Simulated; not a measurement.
# TiAsSe: what a guessed cell relaxes into, part 4 of 4

Aim: relax a trial structure of TiAsSe and see where it ends.

DFT PBE, scalar-relativistic, plane waves, PAW.

**7. Variant: mp_grid.grid [6, 4, 3], mp_grid.shift [0.5, 0.5, 0.5], pseudopotentials.kind nc**

Input file input.yaml:

```yaml
crystal:
  lattice:
    - [3.2486537435, 0.0, 0.0]
    - [0.0, 4.9821983031, 0.0]
    - [0.0, 0.0, 7.4565088087]
  atoms:
    - { symbol: Ti, position: [0.0, 0.5, 0.6138488623] }
    - { symbol: Ti, position: [0.5, 0.0, 0.3861511377] }
    - { symbol: As, position: [0.5, 0.5, 0.9082606621] }
    - { symbol: As, position: [0.0, 0.0, 0.0917393379] }
    - { symbol: Se, position: [0.5, 0.5, 0.3494781906] }
    - { symbol: Se, position: [0.0, 0.0, 0.6505218094] }
basis:
  ecutwfc: 420
kpoints:
  mp_grid: { grid: [6, 4, 3], shift: [0.5, 0.5, 0.5] }
hamiltonian:
  xc: pbe
  pseudopotentials: { kind: nc }
scf:
  occupations: { method: gaussian, width: 0.1 }
output:
  forces: true
  eigenvalues: true
  stress: true
```

Run with:

```bash
> dft run input.yaml --threads 1 --pin off --max-ram 2560MiB --backend cpu --events-out ev --progress --plain --runs-dir out
```

The program printed, shortened:

```text
Warning: basis.ecutwfc = 420 eV is below the records' recommended 1170.089609 eV, and the density's cutoff is lower with it unless basis.ecutrho_ratio is high enough to keep the records' density cutoff: compare with a run at a higher cutoff
Warning: RAYON_NUM_THREADS=1 ignored (pool sized by the plan → 1); use --threads N
[...]
Pseudopotentials: kind: nc
Pseudopotential: Ti, nc, valence charge 12, recommended cutoff 1155 eV (normal), Ti.nc.paw
Pseudopotential: As, nc, valence charge 15, recommended cutoff 1142.878222 eV (normal), As.nc.paw
[...]
--- Forces (eV/Å), atoms counted from 1 ---
  atom   1  Ti     0.00000000     0.00000000     0.49236119
  atom   2  Ti     0.00000000     0.00000000    -0.49236119
  atom   3  As     0.00000000     0.00000000    -0.48556033
  atom   4  As     0.00000000     0.00000000     0.48556033
  atom   5  Se     0.00000000     0.00000000     0.68349866
  atom   6  Se     0.00000000     0.00000000    -0.68349866
[...]
--- Stress (GPa, compression-positive) ---
       -6.578068       0.000000       0.000000
        0.000000      -3.664219       0.000000
        0.000000       0.000000     -12.139016
  P = ⅓ Tr σ = -7.4604 GPa (-74.604 kbar)
--- Band table (eV; the first three rows and the last of 12) ---
[...]
```

It took 7.8 s on 1 thread of Intel Xeon at 2.50GHz (Skylake/Cascade Lake), shared host; peak memory 0.32 GiB.

```csv
run,ending,energy change,pressure (GPa),gap (eV),force (eV/Å),cycles,time
step 6,converged,-,0.0,0.00,0.00,-,8.8 min
variant,converged,not comparable,-7.5,0.00,0.68,10,7.8 s
```

A change of potentials puts the total energy on another scale; the pressure goes from 0.0 to -7.5 GPa and the largest force goes from 0.00 to 0.68 eV/Å. The k-point mesh changed too. The cutoff is far under what these potentials recommend, so these values carry a basis error that can be large.

**8. Results**

What follows sums up all 4 parts. Changes of volume or cell count from the first structure of part 1.

| quantity | value |
| --- | --- |
| symmetry at the end (tolerance 0.05 Å) | space group Pmmn (No. 59) |
| conventional cell | a = 3.249 Å, b = 4.982 Å, c = 7.457 Å, α = 90.00°, β = 90.00°, γ = 90.00° |
| volume | 20.11 Å³/atom |
| energy over the elements | -0.52 eV/atom |
| gap on the mesh | none (metal) |

In words: The space group Pmmn (No. 59) is kept, and the volume per atom grows by 5.9 % from the first guess. It lies below the elements, which doesn't yet make it stable: competing phases were not computed in this session. No finished test with a distortion of lower symmetry is shown, so the end may be a saddle point. Other magnetic orders were not searched.
